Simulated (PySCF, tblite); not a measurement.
# C₅H₁₂GeSi: geometry, infrared bands and NMR shifts

Wanted: the infrared bands and NMR shifts of C₅H₁₂GeSi (`[SiH3]CC1=C[CH2][GeH2][CH2]1`), by calculation.

Programs: tblite 0.8.0 and PySCF 2.14.0, with density-fitted response routines of our own. Each step states its level of theory. These are calculated values for one molecule in the gas phase, unless marked as measured. Atoms count from 0, in the outputs and in this text.

## 1. Starting geometry

19 atoms, charge 0, multiplicity 1; geometry from: force field or distance geometry start.

Bonds of the start (Å): Si0–C1 1.87, C1–C2 1.52, C2–C3 1.26, C3–C4 1.47, C4–Ge5 1.95, Ge5–C6 1.97, C6–C2 1.50, Si0–H7 1.47, Si0–H8 1.46, Si0–H9 1.48, C1–H10 1.10, C1–H11 1.10, C3–H12 1.15, C4–H13 1.12, C4–H14 1.11, Ge5–H15 1.51, Ge5–H16 1.54, C6–H17 1.08, C6–H18 1.12.

## 2. Relaxing the molecule with GFN2-xTB

The job: settings as JSON, then the geometry in Å.

```
{"job": {"kind": "relax", "xc": "GFN2-xTB", "basis": "xTB"}, "charge": 0, "multiplicity": 1}
Si     2.460000     0.773100    -0.014100
C      1.569600    -0.726400    -0.675700
C      0.108500    -0.514900    -0.323200
C     -0.587400    -1.278800     0.404300
C     -1.996900    -0.989500     0.684200
Ge    -1.893900     0.953700     0.574700
C     -0.595300     0.684300    -0.882000
H      1.425300     1.723300     0.424100
H      3.402600     1.344300    -0.972800
H      3.143900     0.328800     1.226000
H      1.637300    -0.765400    -1.770800
H      1.925300    -1.666400    -0.236000
H     -0.138800    -2.215300     0.892400
H     -2.630500    -1.410100    -0.134800
H     -2.344500    -1.323200     1.681900
H     -3.176700     1.627100     0.157800
H     -1.158000     1.568300     1.784900
H      0.037200     1.538200    -1.064800
H     -1.197400     0.358100    -1.763700
```

On the command line:

```console
> OMP_NUM_THREADS=1 python probes_run.py task.json out
```

One launch serves the whole session: the jobs run in the order shown.

What it wrote:

```text
step      E/eV     max force
  0    -555.42101    5.893
  1    -555.56258    4.508
  2    -555.75704    1.127
  3    -555.80035    0.676
  4    -555.84649    1.053
  5    -555.90789    0.905
  6    -555.92830    0.397
  7    -555.94734    0.320
  8    -555.96186    0.475
  9    -555.97481    0.463
 10    -555.98380    0.260
 11    -555.99043    0.193
 12    -555.99635    0.266
 13    -556.00249    0.271
 14    -556.00724    0.191
 15    -556.01024    0.163
 16    -556.01281    0.175
 17    -556.01604    0.183
 18    -556.01981    0.192
 19    -556.02327    0.137
 20    -556.02600    0.144
 21    -556.02851    0.146
 22    -556.03143    0.183
 23    -556.03466    0.187
 24    -556.03738    0.152
 25    -556.03924    0.144
 26    -556.04060    0.081
 27    -556.04191    0.080
 28    -556.04338    0.120
 29    -556.04528    0.196
 30    -556.04797    0.227
 31    -556.05169    0.186
 32    -556.05620    0.176
 33    -556.06084    0.141
 34    -556.06527    0.182
 35    -556.07005    0.207
 36    -556.07602    0.199
 37    -556.08297    0.218
 38    -556.08988    0.209
 39    -556.09586    0.170
 40    -556.10087    0.174
 41    -556.10532    0.131
 42    -556.10919    0.135
 43    -556.11214    0.128
 44    -556.11331    0.205
 45    -556.11607    0.122
 46    -556.11784    0.093
 47    -556.12115    0.104
 48    -556.12241    0.090
 49    -556.12379    0.082
 50    -556.12476    0.081
 51    -556.12585    0.087
 52    -556.12723    0.109
 53    -556.12903    0.117
 54    -556.13068    0.088
 55    -556.13190    0.085
 56    -556.13271    0.073
 57    -556.13320    0.080
 58    -556.13369    0.050
 59    -556.13420    0.041
 60    -556.13463    0.054
 61    -556.13511    0.053
 62    -556.13561    0.055
 63    -556.13610    0.044
 64    -556.13660    0.049
 65    -556.13714    0.064
 66    -556.13767    0.064
 67    -556.13827    0.067
 68    -556.13899    0.067
 69    -556.13994    0.071
 70    -556.14097    0.080
 71    -556.14201    0.075
 72    -556.14281    0.091
 73    -556.14355    0.059
 74    -556.14402    0.047
 75    -556.14443    0.045
 76    -556.14471    0.047
 77    -556.14511    0.052
 78    -556.14544    0.053
 79    -556.14574    0.038
 80    -556.14595    0.034
 81    -556.14613    0.038
 82    -556.14636    0.055
 83    -556.14669    0.065
 84    -556.14707    0.059
 85    -556.14736    0.036
 86    -556.14755    0.037
 87    -556.14771    0.037
 88    -556.14796    0.039
 89    -556.14831    0.052
 90    -556.14870    0.054
 91    -556.14904    0.041
 92    -556.14936    0.035
 93    -556.14976    0.046
 94    -556.15031    0.052
 95    -556.15114    0.081
 96    -556.15217    0.089
 97    -556.15348    0.088
 98    -556.15478    0.091
 99    -556.15607    0.079
100    -556.15710    0.074
101    -556.15829    0.082
102    -556.15941    0.078
103    -556.16103    0.087
104    -556.16248    0.074
105    -556.16307    0.121
106    -556.16393    0.054
107    -556.16452    0.044
108    -556.16535    0.061
109    -556.16587    0.060
110    -556.16658    0.049
111    -556.16722    0.046
112    -556.16761    0.058
113    -556.16780    0.080
114    -556.16823    0.035
115    -556.16849    0.029
116    -556.16880    0.024
117    -556.16891    0.017
118    -556.16900    0.014
119    -556.16905    0.011
120    -556.16908    0.009
```

The steps of the relaxation: (not every step is listed)

```csv
step,energy from step 0 (eV),largest force (eV/Å)
0,0.0000,5.8931
1,-0.1416,4.5085
2,-0.3360,1.1272
3,-0.3793,0.6763
4,-0.4255,1.0532
5,-0.4869,0.9053
6,-0.5073,0.3970
7,-0.5263,0.3201
8,-0.5408,0.4753
18,-0.5988,0.1919
28,-0.6224,0.1197
38,-0.6689,0.2089
48,-0.7014,0.0902
58,-0.7127,0.0500
68,-0.7180,0.0667
78,-0.7244,0.0533
88,-0.7269,0.0395
98,-0.7338,0.0912
108,-0.7443,0.0608
115,-0.7475,0.0286
116,-0.7478,0.0244
117,-0.7479,0.0172
118,-0.7480,0.0142
119,-0.7480,0.0112
120,-0.7481,0.0087
```

Close pairs (by a distance rule), those that changed most:

```csv
bond,before (Å),after (Å),change (Å)
C3–H12,1.147,1.082,-0.065
C2–C3,1.264,1.327,+0.064
Si0–C1,1.865,1.909,+0.044
Ge5–H16,1.544,1.506,-0.038
C3–C4,1.466,1.501,+0.035
C4–Ge5,1.949,1.980,+0.031
C4–H13,1.118,1.092,-0.025
C1–C2,1.518,1.492,-0.025
```

The final coordinates are the input of the step that follows.

## 3. Harmonic vibrations with GFN2-xTB

The job: settings as JSON, then the geometry in Å.

```
{"job": {"kind": "ir", "xc": "GFN2-xTB", "basis": "xTB"}, "charge": 0, "multiplicity": 1}
Si     2.739363     0.474348     0.089361
C      1.451964    -0.486532    -0.942526
C      0.078810    -0.338577    -0.376742
C     -0.469899    -1.214656     0.455897
C     -1.840800    -0.998413     1.027472
Ge    -2.338260     0.786018     0.327361
C     -0.690603     0.896990    -0.763512
H      2.413563     1.902682     0.098318
H      4.056891     0.286476    -0.522029
H      2.730130    -0.039679     1.459113
H      1.467194    -0.127220    -1.973149
H      1.734104    -1.540718    -0.959898
H      0.057778    -2.114071     0.745483
H     -2.520168    -1.788601     0.700203
H     -1.809518    -1.045460     2.117769
H     -3.618747     0.831975    -0.464899
H     -2.459528     1.853768     1.382635
H     -0.092328     1.788632    -0.572963
H     -0.899748     0.882289    -1.835356
```

What it wrote:

```text
mode    cm-1     km/mol
  1      33.0      0.68
  2      50.8      0.03
  3     101.9      0.27
  4     125.3      0.91
  5     237.6      2.59
  6     306.8      4.61
  7     329.4     10.36
  8     391.2     21.92
  9     438.0     13.44
 10     493.7     23.76
 11     507.7     33.99
 12     520.1      2.60
 13     563.5     50.59
 14     606.5    119.10
 15     649.4      3.46
 16     688.8     31.03
 17     727.8     60.63
 18     756.9     22.04
 19     772.3    116.23
 20     787.8     45.26
 21     790.4    232.53
 22     795.5    355.07
 23     802.5    181.60
 24     826.9      3.17
 25     846.8    226.76
 26     879.0     23.75
 27    1025.5     29.88
 28    1086.2      6.48
 29    1091.7      6.14
 30    1106.3      6.76
 31    1144.0     14.96
 32    1186.3     13.94
 33    1211.3     20.74
 34    1230.5     64.21
 35    1304.1      6.29
 36    1443.0      3.27
 37    1451.4      2.21
 38    1467.1      1.77
 39    1718.1     11.38
 40    1928.7    318.79
 41    1996.6    538.40
 42    2250.6    379.62
 43    2258.0    283.68
 44    2271.9    251.06
 45    2929.7     46.98
 46    2938.6     35.26
 47    2957.1     38.41
 48    2963.8     20.62
 49    2971.0     61.23
 50    2975.4     39.04
 51    3048.5     77.53
```

Hardware: 1 thread of Arm Neoverse N1, shared host.

The strongest bands and the atoms that carry them (share of the mass-weighted mode):

```csv
cm⁻¹,km/mol,atoms
790,232.5,"H9 28 %, H7 28 %"
796,355.1,"H7 33 %, H8 24 %"
847,226.8,"H16 47 %, H15 45 %"
1929,318.8,"H15 51 %, H16 48 %"
1997,538.4,"H16 51 %, H15 47 %"
2251,379.6,"H7 85 %, H8 10 %"
2258,283.7,"H8 87 %, H7 11 %"
2272,251.1,H9 96 %
```

## 4. Nuclear shieldings: PBE0/pcSseg-1

Settings changed since step 3:

```diff
@@ -1,2 +1,2 @@
-{"job": {"kind": "ir", "xc": "GFN2-xTB", "basis": "xTB"}, "charge": 0, "multiplicity": 1}
+{"job": {"kind": "nmr", "xc": "PBE0", "basis": "pcSseg-1"}, "charge": 0, "multiplicity": 1}
 Si     2.739363     0.474348     0.089361
```

Method: GIAO PBE0/pcSseg-1 NMR shielding, non-relativistic, gas phase.

What it wrote:

```text
coarse grid: 69392 points
cycle   1  E = -2563.2552270044  dE = -2.886e-02  |g| = 9.304e-01  |ddm| = 4.032e+00
cycle   2  E = -2563.2097319509  dE =  4.550e-02  |g| = 9.834e-01  |ddm| = 1.175e+00
cycle   3  E = -2563.3402571216  dE = -1.305e-01  |g| = 1.004e-01  |ddm| = 7.996e-01
cycle   4  E = -2563.3425144140  dE = -2.257e-03  |g| = 3.408e-02  |ddm| = 1.441e-01
cycle   5  E = -2563.3427850994  dE = -2.707e-04  |g| = 5.962e-03  |ddm| = 3.958e-02
cycle   6  E = -2563.3427921683  dE = -7.069e-06  |g| = 1.673e-03  |ddm| = 7.856e-03
final grid: 145472 points
cycle   7  E = -2563.3427581683  dE =  1.098e-06  |g| = 2.729e-03  |ddm| = 5.722e-03
cycle   8  E = -2563.3427538287  dE =  4.340e-06  |g| = 4.930e-03  |ddm| = 7.187e-03
cycle   9  E = -2563.3427600830  dE = -6.254e-06  |g| = 3.048e-04  |ddm| = 4.641e-03
cycle  10  E = -2563.3427601080  dE = -2.497e-08  |g| = 5.400e-05  |ddm| = 3.767e-04
cycle  11  E = -2563.3427601084  dE = -4.211e-10  |g| = 3.219e-06  |ddm| = 4.132e-05
converged SCF energy = -2563.3427601084

GIAO shielding tensors (ppm)
atom      isotropic    diamagn.    paramagn.     s11        s22        s33       span
  0 Si     418.352     879.389    -461.037    374.771    414.234    466.053     91.281
  1 C      166.003     249.762     -83.759    148.852    154.189    194.968     46.116
  2 C       38.613     263.200    -224.586    -69.416     51.076    134.180    203.596
  3 C       55.357     255.045    -199.688    -40.671     79.234    127.508    168.180
  4 C      166.832     252.702     -85.869    147.471    158.886    194.140     46.668
  5 Ge    1453.899    2754.184   -1300.286   1320.435   1454.066   1587.195    266.761
  6 C      165.534     249.858     -84.324    142.089    161.331    193.182     51.094
  7 H       27.707      29.281      -1.574     23.812     27.523     31.786      7.974
  8 H       27.731      28.341      -0.610     24.396     25.026     33.772      9.376
  9 H       28.082      29.406      -1.324     24.617     26.936     32.693      8.075
 10 H       30.140      30.847      -0.707     25.645     29.287     35.486      9.841
 11 H       29.401      31.254      -1.853     24.637     28.477     35.091     10.454
 12 H       25.913      34.388      -8.475     22.677     25.994     29.068      6.391
 13 H       29.650      29.625       0.025     24.376     26.975     37.598     13.221
 14 H       29.762      30.278      -0.516     24.683     27.123     37.479     12.796
 15 H       27.381      28.822      -1.440     20.999     21.531     39.614     18.615
 16 H       27.475      28.932      -1.456     21.181     21.768     39.477     18.296
 17 H       29.742      31.898      -2.156     23.998     29.319     35.909     11.911
 18 H       30.021      30.749      -0.728     24.442     28.608     37.014     12.572
```

It took 91 s on 1 thread of Arm Neoverse N1, shared host; peak memory 1 GiB.

The references, computed at this level on geometries of the same kind, shield at (ppm): 1H TMS 31.72, 13C TMS 186.9, 29Si TMS 349.2, 73Ge GeMe4 1331. Their shielding less the atom's gives the shift. The references are single molecules in the gas phase. Atoms listed in one row are averaged.

```csv
atoms,environment,σ (ppm),δ (ppm)
C2,fully substituted alkene carbon,38.6,148.3
C3,alkene CH,55.4,131.6
C6,allylic sp3 CH2 bonded to Ge,165.5,21.4
C1,allylic sp3 CH2 bonded to Si,166.0,20.9
C4,allylic sp3 CH2 bonded to Ge,166.8,20.1
H12,hydrogen on an alkene CH,25.91,5.80
"H15, H16","hydrogen on a germanium bonded to 2 C, in a 5-membered ring",27.43,4.29
"H7, H8, H9",hydrogen on a silicon bonded to C,27.84,3.88
"H13, H14",hydrogen on an allylic sp3 CH2 bonded to Ge,29.71,2.01
"H10, H11",hydrogen on an allylic sp3 CH2 bonded to Si,29.77,1.95
"H17, H18",hydrogen on an allylic sp3 CH2 bonded to Ge,29.88,1.84
Si0,"silicon bonded to C, 3 H",418.4,-69.2
Ge5,"germanium bonded to 2 C, 2 H, in a 5-membered ring",1454,-123
```

The run also stored atomic charges by several schemes (e):

```csv
atoms,Mulliken,IAO,Hirshfeld,ESP fit
Si0,0.52,0.61,0.31,0.48
C1,-0.39,-0.53,-0.15,-0.45
C2,-0.35,0.01,0.00,0.14
C3,-0.07,-0.18,-0.07,-0.23
C4,-0.42,-0.51,-0.16,-0.22
Ge5,0.47,0.62,0.34,0.28
C6,-0.40,-0.51,-0.16,-0.24
```

Mayer bond orders: Si0–C1 0.90, C1–C2 1.04, C2–C3 1.84, C3–C4 1.02, C4–Ge5 0.95, Ge5–C6 0.93, C6–C2 1.00.

Ring of atoms C2, C3, C4, Ge5, C6: NICS(0) -3.2, NICS(1) -3.3, NICS(1)zz -1.4 ppm (means of both faces).

Orbitals, density, ELF and potential are computed afterwards from the orbital file.

Frontier orbitals at PBE0/pcSseg-1, with the share of their density that lies nearest to each atom:

```csv
orbital,energy (eV),lies on
HOMO,-6.63,"C2, C3 about 31 % each"
LUMO,0.46,"C2, C3 about 23 % each; Si0 7 %; 4 H atoms about 6 % each"
```

ELF in a plane through or near 6 of the atoms.

Ten even steps from ' ' (0.00) to '@' (1.00):
```
                                                        
                                                        
                                                        
                                                        
                        ..::..        ..--==..          
                        --++==::......==%%@@%%--        
                        ==##**++**==--%%@@@@@@%%        
        ::::..          ..++::--%%++::**@@@@@@@@        
      ==@@@@##::--++++::::####++##--..::%%@@@@##        
      ##@@@@@@--++%%##++##==%%**::::::--++++==::        
      ##@@@@@@--++%%====%%====++..--++==..              
      --@@@@**..--****++++++%%**++++++++::              
        ::::      ++##--  --::..##**%%@@@@--            
                  --==....##@@**++==@@@@@@**            
                        **@@@@@@....##@@@@--            
                        ##@@@@%%    ..++--              
                        ..**##::                        
                                                        
                                                        
                                                        
```
The map spans 13.4 Å across and 9.6 Å up, centred on the molecule. Atoms in the plane (x, y in Å): C2 (-0.1, -0.2), C3 (0.6, -1.2), C6 (0.5, 1.2), H12 (0.1, -2.2), H13 (2.7, -1.6), H15 (3.4, 1.3).

log10 of the density (e/Å³) in the same plane.

Values, 10 rows by 14 columns:
```
-4.0 -4.0 -4.0 -4.0 -4.0 -4.0 -4.0 -4.0 -4.0 -4.0 -4.0 -4.0 -4.0 -4.0
-4.0 -4.0 -4.0 -4.0 -4.0 -4.0 -3.4 -3.1 -3.3 -3.4 -3.4 -3.8 -4.0 -4.0
-4.0 -4.0 -4.0 -3.4 -3.0 -2.9 -1.9 -1.4 -1.8 -2.0 -1.9 -2.4 -3.5 -4.0
-4.0 -3.6 -2.7 -2.3 -2.0 -1.9 -1.0  0.1 -0.4 -0.7 -0.3 -1.1 -2.8 -4.0
-4.0 -2.7 -1.5 -1.1 -0.9 -0.5 -0.6  0.3 -0.2  0.0 -0.3 -1.2 -2.7 -4.0
-4.0 -2.6 -1.3 -0.8 -0.5  0.3  0.2  0.3 -0.7 -0.5 -1.1 -2.1 -3.3 -4.0
-4.0 -3.2 -2.3 -1.9 -1.4 -0.6 -0.9  0.3 -0.1  0.1 -0.6 -2.4 -4.0 -4.0
-4.0 -4.0 -3.6 -3.2 -2.5 -2.1 -1.2  0.0 -1.1 -0.9 -1.2 -2.7 -4.0 -4.0
-4.0 -4.0 -4.0 -4.0 -4.0 -3.5 -2.3 -1.7 -2.4 -2.6 -2.8 -3.9 -4.0 -4.0
-4.0 -4.0 -4.0 -4.0 -4.0 -4.0 -4.0 -3.7 -4.0 -4.0 -4.0 -4.0 -4.0 -4.0
```
The map spans 13.4 Å across and 9.6 Å up, centred on the molecule. Atoms in the plane (x, y in Å): C2 (-0.1, -0.2), C3 (0.6, -1.2), C6 (0.5, 1.2), H12 (0.1, -2.2), H13 (2.7, -1.6), H15 (3.4, 1.3).

On the surface of density 0.002 e/bohr³ the electrostatic potential runs from -0.55 V near C3 to 0.86 V near H9.

## 5. Summary of results

```
                                                              quantity                                   value
                             strongest single infrared mode (GFN2-xTB)                   1997 cm⁻¹, 538 km/mol
                                          zero-point energy (GFN2-xTB)                           88.6 kcal/mol
                                13C shifts against TMS (PBE0/pcSseg-1)      148.3, 131.6, 21.4, 20.9, 20.1 ppm
1H shifts against TMS (PBE0/pcSseg-1, means over atoms taken as alike)  5.80, 4.29, 3.88, 2.01, 1.95, 1.84 ppm
                               29Si shifts against TMS (PBE0/pcSseg-1)                               -69.2 ppm
                             73Ge shifts against GeMe4 (PBE0/pcSseg-1)                                -123 ppm
                                 surface potential, least and greatest                      -0.55 V and 0.86 V
```

**Reading.** Relaxing lowered the energy by 0.748 eV in 120 steps; the close pair that moved most is C3–H12, from 1.147 to 1.082 Å. All 51 modes are real, so the xTB geometry is a minimum. The strongest single mode, at 1997 cm⁻¹, moves mainly H16 and H15. Unscaled tight-binding wavenumbers are off by several per cent, some by more. Its intensities can rank the bands wrongly. H12 (hydrogen on an alkene CH) lies farthest downfield among hydrogen, at 5.80 ppm; a vinylic proton, deshielded by the sp2 carbon and the C=C anisotropy. At PBE0/pcSseg-1: Shielding is most anisotropic at Ge5 (span 267 ppm, paramagnetic term -1300 ppm). Spin-orbit coupling is left out, which matters for shieldings and couplings at and beside the heavy atoms.
